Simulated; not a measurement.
CH₆ClSbSi, SMILES [CH3][SbH][SiH2]Cl: an atomisation energy, run with an electronic-structure code through its Python package.

The script, `run_tae.py`:
```python
'''Atomisation energy of CH6ClSbSi at the given geometry.'''

from collections import Counter

import dft as az


def energy_of(molecule, charge=0, unpaired=0):
    calc = molecule.calculation().basis(gaussian='def2-SVPD').functional('HF')
    if charge:
        calc = calc.charge(charge)
    if unpaired:
        calc = calc.spin('collinear', total=unpaired)
    report = calc.run().report
    if report['published_state_doubts']:
        print('  doubts:', report['published_state_doubts'])
    return report['free_energy_ev']

geometry_ang = [
    ('C', (-1.4303, 0.4221, -0.6569)),
    ('Sb', (-0.2991, -1.3466, -0.6555)),
    ('Si', (1.5636, -0.1792, 0.5215)),
    ('Cl', (2.5942, 1.1727, -0.7822)),
    ('H', (-1.0368, 1.1823, -1.4042)),
    ('H', (-1.4895, 0.9301, 0.3452)),
    ('H', (-2.4902, 0.2282, -0.9718)),
    ('H', (-0.9747, -1.8575, 0.8558)),
    ('H', (1.0676, 0.5721, 1.7337)),
    ('H', (2.5783, -1.1754, 1.0174)),
]
molecule = az.Crystal.molecule()
for symbol, xyz in geometry_ang:
    molecule = molecule.atom(symbol, xyz)

# unpaired electrons of the ground-state atoms
unpaired = {'C': 2, 'Sb': 3, 'Si': 2, 'Cl': 1, 'H': 1}
counts = Counter(site.symbol for site in molecule.cartesian_sites)
atom_energy = {s: energy_of(az.Crystal.molecule().atom(s, (0, 0, 0)), 0, unpaired[s]) for s in counts}
whole = energy_of(molecule, 0, 0)
for s, e in atom_energy.items():
    print(f'{s:2s} x{counts[s]}  {e:14.5f} eV')
print(f'CH6ClSbSi: {whole:.5f} eV')
split = sum(counts[s] * e for s, e in atom_energy.items()) - whole
print(f'atomisation energy (no zero-point term): {96.485332 * split:.1f} kJ/mol, {split / sum(counts.values()):.3f} eV an atom')
```

What does it cost to take this molecule apart into atoms?

2178.6 kJ/mol from the electronic energies, without the zero-point term.

What the script printed:

```console
$ python run_tae.py
C  x1     -1024.40679 eV
Sb x1     -6510.96437 eV
Si x1     -7857.40309 eV
Cl x1    -12498.90258 eV
H  x6       -13.58606 eV
CH6ClSbSi: -27995.77230 eV
atomisation energy (no zero-point term): 2178.6 kJ/mol, 2.258 eV an atom
```

Reading the output:
- Total energies depend on the basis set; only differences at equal settings carry meaning.
- The geometry is a force-field or estimated start, not a minimum of this method, and the basis set is short of its limit. All parts are taken at fixed geometry, without zero-point energy.
- def2 sets replace the cores of elements past krypton by effective core potentials.
- Hartree-Fock leaves correlation out, so bond, atomisation and ionisation energies come out well too low.
- The spin-orbit lowering of heavy atoms is left out.
- Finished in 2.9 s on 1 thread of Arm Neoverse V2 (shared host), peak memory 0.39 GiB.
